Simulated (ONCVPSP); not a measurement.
**An ONCV potential for Se, from input to tests**

Do these settings give a usable potential? It is generated, then checked for transferability, scattering, ghosts and hardness.

The numbers are computed with ONCVPSP 4.0.1.1 (patched build) (PBE, scalar-relativistic, spin-unpolarised reference atom).

### Step 1. The design

Typed settings, in words:

- element: selenium (Se, Z = 34)
- type: optimised norm-conserving Vanderbilt (ONCV)
- frozen core: [Ne]
- valence charge: 24
- reference configuration: 3s2 3p6 3d10 4s2 4p4
- partial waves: 3s+4s: rc 0.90 bohr, ncon 3, nbas 7, qcut 11.9 1/bohr, 2 projectors; 3p+4p: rc 1.05 bohr, ncon 5, nbas 10, qcut 14.7 1/bohr, 3 projectors, debl 3.6 Ha; 3d: rc 0.55 bohr, ncon 4, nbas 9, qcut 16.9 1/bohr, 2 projectors, debl 1.6 Ha
- local potential: polynomial inside 0.50 bohr (lpopt 5, dvloc0 0 Ha)
- core correction: Teter function, fcfact 3.25, rcfact 1.35

An earlier all-electron run gives the scale for the radii.

All-electron outer shells of the reference configuration (PBE, scalar-relativistic, ld1.x):

```csv
shell,level (eV),outermost node (bohr),outermost maximum (bohr)
2s,-1607.20,0.06,0.17
2p,-1413.61,–,0.13
3s,-213.51,0.24,0.50
3p,-152.98,0.21,0.50
3d,-53.12,–,0.45
4s,-17.29,0.70,1.51
4p,-6.51,0.74,1.82
```

### Step 2. The generation run

The input, Se.dat:

```
# ATOM AND REFERENCE CONFIGURATION
# atsym  z   nc   nv     iexc    psfile
  Se 34.00    3    5        4      upf
#
#   n    l    f
    1    0    2.00
    2    0    2.00
    2    1    6.00
    3    0    2.00
    3    1    6.00
    3    2   10.00
    4    0    2.00
    4    1    4.00
#
# PSEUDOPOTENTIAL AND OPTIMIZATION
# lmax
    2
#
#   l,   rc,      ep,       ncon, nbas, qcut
    0    0.90    0.00    3    7   11.90
    1    1.05    0.00    5   10   14.70
    2    0.55    0.00    4    9   16.90
#
# LOCAL POTENTIAL
# lloc, lpopt,  rc(5),   dvloc0
    4    5    0.50    0.00
#
# VANDERBILT-KLEINMAN-BYLANDER PROJECTORs
# l, nproj, debl
    0    2    2.10
    1    3    3.60
    2    2    1.60
#
# MODEL CORE CHARGE
# icmod, fcfact, rcfact
    3    3.25    1.35
#
# LOG DERIVATIVE ANALYSIS
# epsh1, epsh2, depsh
   -9.00    5.00    0.04
#
# OUTPUT GRID
# rlmax, drl
    6.00    0.01
#
# TEST CONFIGURATIONS
# ncnf
    4
# nvcnf
#   n    l    f
    5
    3    0    2.00
    3    1    6.00
    3    2   10.00
    4    0    2.00
    4    1    3.00
#
    5
    3    0    2.00
    3    1    6.00
    3    2   10.00
    4    0    2.00
    4    1    2.00
#
    5
    3    0    2.00
    3    1    6.00
    3    2   10.00
    4    0    2.00
    4    1    1.00
#
    5
    3    0    2.00
    3    1    6.00
    3    2   10.00
    4    0    1.00
    4    1    5.00
#
```

Run with:

```bash
$ oncvpsp.x < Se.dat > Se.out
```

What the program wrote to Se.out (without the consistency checks and plot data):

```text
ONCVPSP  (Optimized Norm-Conservinng Vanderbilt PSeudopotential)
scalar-relativistic version 4.0.1.1, modified

#   n    l    f        energy (Ha)
    1    0    2.00    -4.5955541E+02
    2    0    2.00    -5.9063462E+01
    2    1    6.00    -5.1949331E+01
    3    0    2.00    -7.8464607E+00
    3    1    6.00    -5.6219110E+00
    3    2   10.00    -1.9523039E+00
    4    0    2.00    -6.3530042E-01
    4    1    4.00    -2.3929200E-01

Reference configufation results
  iterations    24
  all-electron total energy (Ha)   -2.42996348D+03

Begin loop to  construct optimized pseudo wave functions
and semi-local pseudopoentials for all angular momenta

Calculating optimized projector #   1

 for l=   0

    Fraction of norm inside rc  0.925464
    Optimizing pswf for qcut=  11.88 a_B^-1,  ecut=  70.55 Ha
    Residual kinetic energy error=  3.61D-05 Ha

    Energy error per electron        Cutoff
         Ha          eV             Ha
         0.01000     0.27211       41.19
         0.00100     0.02721       55.22
         0.00010     0.00272       65.11
         0.00001     0.00027      181.22

Calculating optimized projector #   2

 for l=   0

    Fraction of norm inside rc  0.055157
    Optimizing pswf for qcut=  11.88 a_B^-1,  ecut=  70.55 Ha
    Residual kinetic energy error=  3.28D-05 Ha

    Energy error per electron        Cutoff
         Ha          eV             Ha
         0.01000     0.27211       32.23
         0.00100     0.02721       52.48
         0.00010     0.00272       64.88
         0.00001     0.00027      104.65

   Wellstate for l =  1  n =  6
     eigenvalue =   3.3607
     asymptotic potential =   3.8607
     half-point radius =  3.0367

Calculating optimized projector #   1

 for l=   1

    Fraction of norm inside rc  0.957467
    Optimizing pswf for qcut=  14.70 a_B^-1,  ecut= 107.97 Ha
    Residual kinetic energy error=  7.21D-08 Ha

    Energy error per electron        Cutoff
         Ha          eV             Ha
         0.01000     0.27211       57.06
         0.00100     0.02721       70.84
         0.00010     0.00272       82.60
         0.00001     0.00027       92.10

Calculating optimized projector #   2

 for l=   1

    Fraction of norm inside rc  0.046799
    Optimizing pswf for qcut=  14.70 a_B^-1,  ecut= 107.97 Ha
    Residual kinetic energy error=  1.56D-08 Ha

    Energy error per electron        Cutoff
         Ha          eV             Ha
         0.01000     0.27211       41.97
         0.00100     0.02721       58.31
         0.00010     0.00272       72.74
         0.00001     0.00027       84.90

Calculating optimized projector #   3

 for l=   1

    Fraction of norm inside rc  0.048251
    Optimizing pswf for qcut=  14.70 a_B^-1,  ecut= 107.97 Ha
    Residual kinetic energy error=  5.50D-08 Ha

    Energy error per electron        Cutoff
         Ha          eV             Ha
         0.01000     0.27211       43.77
         0.00100     0.02721       59.86
         0.00010     0.00272       74.00
         0.00001     0.00027       85.88

WARNING wellstate: negative energy specified for n= 4 l=  2
WARNING scattering state with energy  0.25000000
WARNING will be used for the first projector

   Wellstate for l =  2  n =  4
     eigenvalue =   0.2500
     asymptotic potential =   0.7500
     half-point radius =  6.2702

Calculating optimized projector #   1

 for l=   2

    Fraction of norm inside rc  0.478087
    Optimizing pswf for qcut=  16.90 a_B^-1,  ecut= 142.79 Ha
    Residual kinetic energy error=  6.11D-02 Ha

    Energy error per electron        Cutoff
         Ha          eV             Ha
         0.01000     0.27211      525.01
         0.00100     0.02721      995.54
         0.00010     0.00272     1262.37
         0.00001     0.00027     1877.41

Calculating optimized projector #   2

 for l=   2

    Fraction of norm inside rc  0.010935
    Optimizing pswf for qcut=  16.90 a_B^-1,  ecut= 142.79 Ha
    Residual kinetic energy error=  1.79D-03 Ha

    Energy error per electron        Cutoff
         Ha          eV             Ha
         0.01000     0.27211      110.85
         0.00100     0.02721      154.41
         0.00010     0.00272      630.34
         0.00001     0.00027     1276.79

Construct Vanderbilt / Kleinmman-Bylander projectors

B matrix Hermiticity error, ll=   0
   1   2    1.7074E-03

  Orthonormal projector coefficients  3.8625E+01  5.0970E+00

B matrix Hermiticity error, ll=   1
   1   2    8.8017E-04
   1   3    1.2932E-03
   2   3   -1.6755E-04

  Orthonormal projector coefficients  2.5293E+01  4.8293E+00  2.6366E-01

B matrix Hermiticity error, ll=   2
   1   2    2.1169E-04

  Orthonormal projector coefficients -3.6463E+02 -1.6905E+01

Model core correction analysis
  based on d2Exc/dn_idn_j

d2excae - all-electron derivatives

   -4.942159D-02   -4.654693D-02   -3.856143D-02   -3.450294D-03
   -1.832081D-03
   -4.654705D-02   -4.557935D-02   -3.822655D-02   -3.881524D-03
   -2.072153D-03
   -3.856172D-02   -3.822672D-02   -3.850248D-02   -5.797026D-03
   -3.022863D-03
   -3.450189D-03   -3.881382D-03   -5.796781D-03   -3.067197D-02
   -2.425275D-02
   -1.832076D-03   -2.072136D-03   -3.022811D-03   -2.425274D-02
   -2.415246D-02

d2excps - pseudofunction derivatives with no core correction

   -5.488997D-02   -4.700157D-02   -4.323246D-02   -4.349083D-03
   -2.042143D-03
   -4.700204D-02   -4.607158D-02   -4.272403D-02   -3.916936D-03
   -2.116273D-03
   -4.323328D-02   -4.272411D-02   -4.196176D-02   -6.142886D-03
   -3.283416D-03
   -4.348449D-03   -3.916787D-03   -6.142646D-03   -3.077392D-02
   -2.426560D-02
   -2.042169D-03   -2.116254D-03   -3.283371D-03   -2.426560D-02
   -2.415489D-02

rms 2nd derivative error    2.269068E-03

rmatch, rhocmatch    0.2713  206.9126

Teter function model core charge with specified parameters

d2excps - pseudofunction derivatives with core correction

   -4.536511D-02   -4.432229D-02   -4.119853D-02   -3.279578D-03
   -1.830630D-03
   -4.432223D-02   -4.487989D-02   -4.150102D-02   -3.612610D-03
   -2.018142D-03
   -4.119855D-02   -4.150110D-02   -4.051967D-02   -5.918110D-03
   -3.187946D-03
   -3.279454D-03   -3.612458D-03   -5.917870D-03   -3.065474D-02
   -2.424220D-02
   -1.830616D-03   -2.018123D-03   -3.187899D-03   -2.424220D-02
   -2.414728D-02

rms 2nd derivative error    1.631639E-03

Pseudoatom total energy -373.013959

Diagnostic tests using Vanderbilt-Kleinman-Bylander pseudopotentials
  1 or more projectors used as specified by nproj input data

   l    rcore       rmatch      e in        delta e   norm test  slope test

   0   0.9027543   0.9301639  -7.8464607   0.0000691   1.0003651   1.0003604
   0   0.9027543   0.9301639  -0.6353004   0.0000445   1.0001251   1.0000959

   1   1.0546711   1.0866932  -5.6219110   0.0000674   1.0003346   1.0003372
   1   1.0546711   1.0866932  -0.2392920   0.0000292   1.0001217   1.0000745
   1   1.0546711   1.0866932   3.3607080   0.0004857   1.0004334   1.0004334

   2   0.5527581   0.5695411  -1.9523039   0.0001307   1.0003224   1.0002557
   2   0.5527581   0.5695411   0.2500000  -0.0000059   1.0007212   1.0007212

 Testing for bound ghosts
   n   l    E NL Schr. Eq   E Basis Diag.   E Cutoff

   1   0       -7.846392       -7.846435    232.94
   2   0       -0.635256       -0.406917    232.94

   2   1       -5.621844       -5.621839    556.66
   3   1       -0.239263       -0.038101    556.66

   3   2       -1.952173       -1.873109   1447.93

 Testing for highly-localized positive-energy ghosts
       l    <radius>/rc     E Basis Diag.   E Cutoff

       0        0.774423       18.633953    232.94  WARNING - GHOST(+)

       2        0.321931      715.767707   1447.93  WARNING - GHOST(+)

Test configuration 0

   n   l     f        eae           eps        diff
   1   0  2.0000 -459.55540933
   2   0  2.0000  -59.06346228
   2   1  6.0000  -51.94933099
   3   0  2.0000   -7.84646070   -7.84639160    6.91D-05
   3   1  6.0000   -5.62191104   -5.62184360    6.74D-05
   3   2 10.0000   -1.95230395   -1.95217328    1.31D-04
   4   0  2.0000   -0.63530042   -0.63525593    4.45D-05
   4   1  4.0000   -0.23929200   -0.23926276    2.92D-05

    Total energies and differences
      AE_ref= -2.42996348D+03  AE_tst= -2.42996348D+03  dif=  0.00D+00
      PS_ref= -3.73013959D+02  PS_tst= -3.73013959D+02  dif=  7.96D-13
      PSP excitation error= -7.96D-13

Test configuration 1

   n   l     f        eae           eps        diff
   1   0  2.0000 -459.94626711
   2   0  2.0000  -59.45124352
   2   1  6.0000  -52.33751397
   3   0  2.0000   -8.23244357   -8.23232677    1.17D-04
   3   1  6.0000   -6.00783338   -6.00766885    1.65D-04
   3   2 10.0000   -2.33760164   -2.33745228    1.49D-04
   4   0  2.0000   -0.98705246   -0.98699286    5.96D-05
   4   1  3.0000   -0.56618812   -0.56614092    4.72D-05

    Total energies and differences
      AE_ref= -2.42996348D+03  AE_tst= -2.42956493D+03  dif=  3.99D-01
      PS_ref= -3.73013959D+02  PS_tst= -3.72615383D+02  dif=  3.99D-01
      PSP excitation error= -2.56D-05

Test configuration 2

   n   l     f        eae           eps        diff
   1   0  2.0000 -460.40626776
   2   0  2.0000  -59.90500246
   2   1  6.0000  -52.79205652
   3   0  2.0000   -8.68249154   -8.68235384    1.38D-04
   3   1  6.0000   -6.45771085   -6.45738675    3.24D-04
   3   2 10.0000   -2.78616712   -2.78601794    1.49D-04
   4   0  2.0000   -1.38307407   -1.38299980    7.43D-05
   4   1  2.0000   -0.93578866   -0.93571629    7.24D-05

    Total energies and differences
      AE_ref= -2.42996348D+03  AE_tst= -2.42881713D+03  dif=  1.15D+00
      PS_ref= -3.73013959D+02  PS_tst= -3.71867533D+02  dif=  1.15D+00
      PSP excitation error= -8.31D-05

Test configuration 3

   n   l     f        eae           eps        diff
   1   0  2.0000 -460.92534538
   2   0  2.0000  -60.41417354
   2   1  6.0000  -53.30244946
   3   0  2.0000   -9.18567668   -9.18555327    1.23D-04
   3   1  6.0000   -6.96057891   -6.96002026    5.59D-04
   3   2 10.0000   -3.28692252   -3.28679269    1.30D-04
   4   0  2.0000   -1.81255605   -1.81246467    9.14D-05
   4   1  1.0000   -1.33821102   -1.33809898    1.12D-04

    Total energies and differences
      AE_ref= -2.42996348D+03  AE_tst= -2.42768273D+03  dif=  2.28D+00
      PS_ref= -3.73013959D+02  PS_tst= -3.70733044D+02  dif=  2.28D+00
      PSP excitation error= -1.69D-04

Test configuration 4

   n   l     f        eae           eps        diff
   1   0  2.0000 -459.61634800
   2   0  2.0000  -59.12268290
   2   1  6.0000  -52.00836200
   3   0  2.0000   -7.90656837   -7.90710528   -5.37D-04
   3   1  6.0000   -5.68171960   -5.68189924   -1.80D-04
   3   2 10.0000   -2.01078580   -2.01099594   -2.10D-04
   4   0  1.0000   -0.66564782   -0.66563946    8.35D-06
   4   1  5.0000   -0.26193158   -0.26190314    2.84D-05

    Total energies and differences
      AE_ref= -2.42996348D+03  AE_tst= -2.42956359D+03  dif=  4.00D-01
      PS_ref= -3.73013959D+02  PS_tst= -3.72614038D+02  dif=  4.00D-01
      PSP excitation error= -3.03D-05
```

It took 8.9 s on 1 thread of Neoverse-N1, shared host.

The projector energies used in the d channel were -1.952, 0.250 Ha; the program set a typed value aside.

All-electron and pseudo partial waves u(r) = r·R(r), from the program's wave files:

```
r (bohr)    3s AE   3s PS
   0.053   0.0702  0.2063
   0.105  -0.6857  0.4057
   0.158  -0.7393  0.6023
   0.210  -0.3144  0.7844
   0.262   0.2499  0.9504
   0.315   0.7659  1.0967
   0.368   1.1423  1.2135
   0.420   1.3670  1.2941
   0.473   1.4687  1.3376
   0.525   1.4743  1.3413
   0.578   1.4155  1.3085
   0.630   1.3178  1.2446
   0.683   1.1967  1.1547
   0.735   1.0697  1.0498
   0.788   0.9408  0.9340
   0.840   0.8204  0.8190
   0.893   0.7070  0.7067
   0.945   0.6066  0.6064
   0.998   0.5156  0.5154
   1.050   0.4375  0.4373
   1.102   0.3695  0.3694
   1.155   0.3100  0.3099
   1.208   0.2592  0.2591
   1.260   0.2169  0.2168
   1.313   0.1804  0.1803
   1.365   0.1503  0.1502
```

Densities times 4π (e/bohr³); a dash where the program caps the true core:

```
r (bohr)  pseudo valence  true core  model core
   0.053           38.95          –       629.1
   0.158           97.72          –       369.2
   0.262           200.8      250.2       121.4
   0.368           214.2      26.67       18.03
   0.473           141.7      2.615      0.6632
   0.578           85.19     0.2511     0.00851
   0.683            47.6    0.02389    0.002712
   0.788            25.5   0.002284   0.0006012
   0.893           13.81  0.0002212   3.425e-05
   0.998           7.928  2.153e-05   6.545e-05
   1.102               5  2.199e-06           0
   1.208           3.454  2.155e-07           0
   1.313           2.604          0           0
```

### Step 3. Transferability, from the output's test configurations

Energies count from the reference configuration 3s2 3p6 3d10 4s2 4p4; the error is all-electron less pseudo.

```tsv
valence configuration	charge	ΔE all-electron (eV)	error AE − PS (meV)
3s2 3p6 3d10 4s2 4p3	+1	10.845	-0.7
3s2 3p6 3d10 4s2 4p2	+2	31.194	-2.3
3s2 3p6 3d10 4s2 4p1	+3	62.062	-4.6
3s2 3p6 3d10 4s1 4p5	0	10.882	-0.8
```

### Step 4. Does it scatter like the atom?

Taken from the files of the generation run. The phase is arctan(r·R′/R) of the radial function R, unwrapped, with energies in Ha. A pole is an energy at which the radial function vanishes at the test radius. The pseudo phase is shifted by a multiple of π to meet the all-electron one at the reference energy. Levels narrower than the energy grid can be missing from the poles. The last column is the largest difference on the grid between −0.5 and +0.5 Ha.

| channel | radius (bohr) | reference (Ha) | poles AE | poles PS | window around the reference with phases within 0.05 rad (Ha) | largest difference near zero (rad) |
| --- | --- | --- | --- | --- | --- | --- |
| s | 0.91 | -0.64 | -6.16 | -6.16 | the whole range | 0.000 |
| p | 1.07 | -0.24 | -4.89 | -4.89 | the whole range | 0.000 |
| d | 0.56 | -1.95 | none | none | the whole range | 0.000 |

Phases (rad) along the scan:

```
E (Ha)    s AE    s PS    d AE    d PS
 -8.96   2.344   2.344   0.396   0.396
 -8.24   1.959   1.959   0.273   0.273
 -7.52   1.760   1.760   0.133   0.133
 -6.80   1.642   1.642  -0.021  -0.021
 -6.08   1.563   1.563  -0.184  -0.184
 -5.36   1.503   1.503  -0.347  -0.347
 -4.64   1.454   1.454  -0.504  -0.504
 -3.92   1.411   1.411  -0.647  -0.647
 -3.20   1.370   1.370  -0.774  -0.774
 -2.48   1.329   1.329  -0.885  -0.885
 -1.76   1.286   1.286  -0.980  -0.980
 -1.04   1.238   1.238  -1.061  -1.061
 -0.32   1.183   1.183  -1.130  -1.130
  0.40   1.116   1.116  -1.190  -1.190
  1.12   1.033   1.033  -1.242  -1.242
  1.84   0.925   0.924  -1.288  -1.288
  2.56   0.778   0.776  -1.329  -1.329
  3.28   0.575   0.571  -1.365  -1.365
  4.00   0.300   0.292  -1.397  -1.397
  4.72  -0.033  -0.046  -1.426  -1.426
```

### Step 5. Plane-wave cutoff and ghosts

Read off the output, the cutoffs (Ha) at which the residual kinetic energy of the hardest occupied pseudo-wave falls to 1 and 0.1 mHa per electron: 996 Ha and 1262 Ha.

The program's own ghost test: no bound ghost flagged; GHOST(+) flagged for s at 507.1 eV, d at 19477.0 eV.

Cutoff (Ha) at which the first wave of each channel reaches a given error (Ha per electron):

```
  error      s     p       d
1.0e-02   41.2  57.1   525.0
3.2e-03   48.9  64.2   906.7
1.0e-03   55.2  70.8   995.5
3.2e-04   60.3  77.1  1056.6
1.0e-04   65.1  82.6  1262.4
3.2e-05   72.2  87.8  1516.7
1.0e-05  181.2  92.1  1877.4
```

### Step 6. What came out

| quantity | value |
| --- | --- |
| cutoffs for 1 and 0.1 mHa per electron, occupied waves | 996 Ha and 1262 Ha |
| bound ghosts | none found |
| GHOST(+) flags | s at 507 eV, d at 19477 eV |
| largest test error (AE − PS) | -4.6 meV, for 3s2 3p6 3d10 4s2 4p1 |
| largest phase difference near zero energy, channels read | 0.000 rad |
| rms error of d²Exc/dn², without and with the model core | 2.27 and 1.63 mHa |
| projector energies reset by the program | d: -1.952, 0.250 Ha |

**Reading.** The worst unpolarised test, 3s2 3p6 3d10 4s2 4p1, is off by 4.6 meV on 62.1 eV; by total energies transferability rates as very good. The potential is very hard: the looser tolerance needs 996 Ha. At the looser tolerance the 3d wave is the slowest; 3p needs 71 Ha. The program's ghost test flags no bound state. Near zero energy the phases of the channels with partial waves agree within 0.001 rad. The program also flags highly localised states, GHOST(+) (s, d). All of this concerns the isolated atom, not yet a solid.
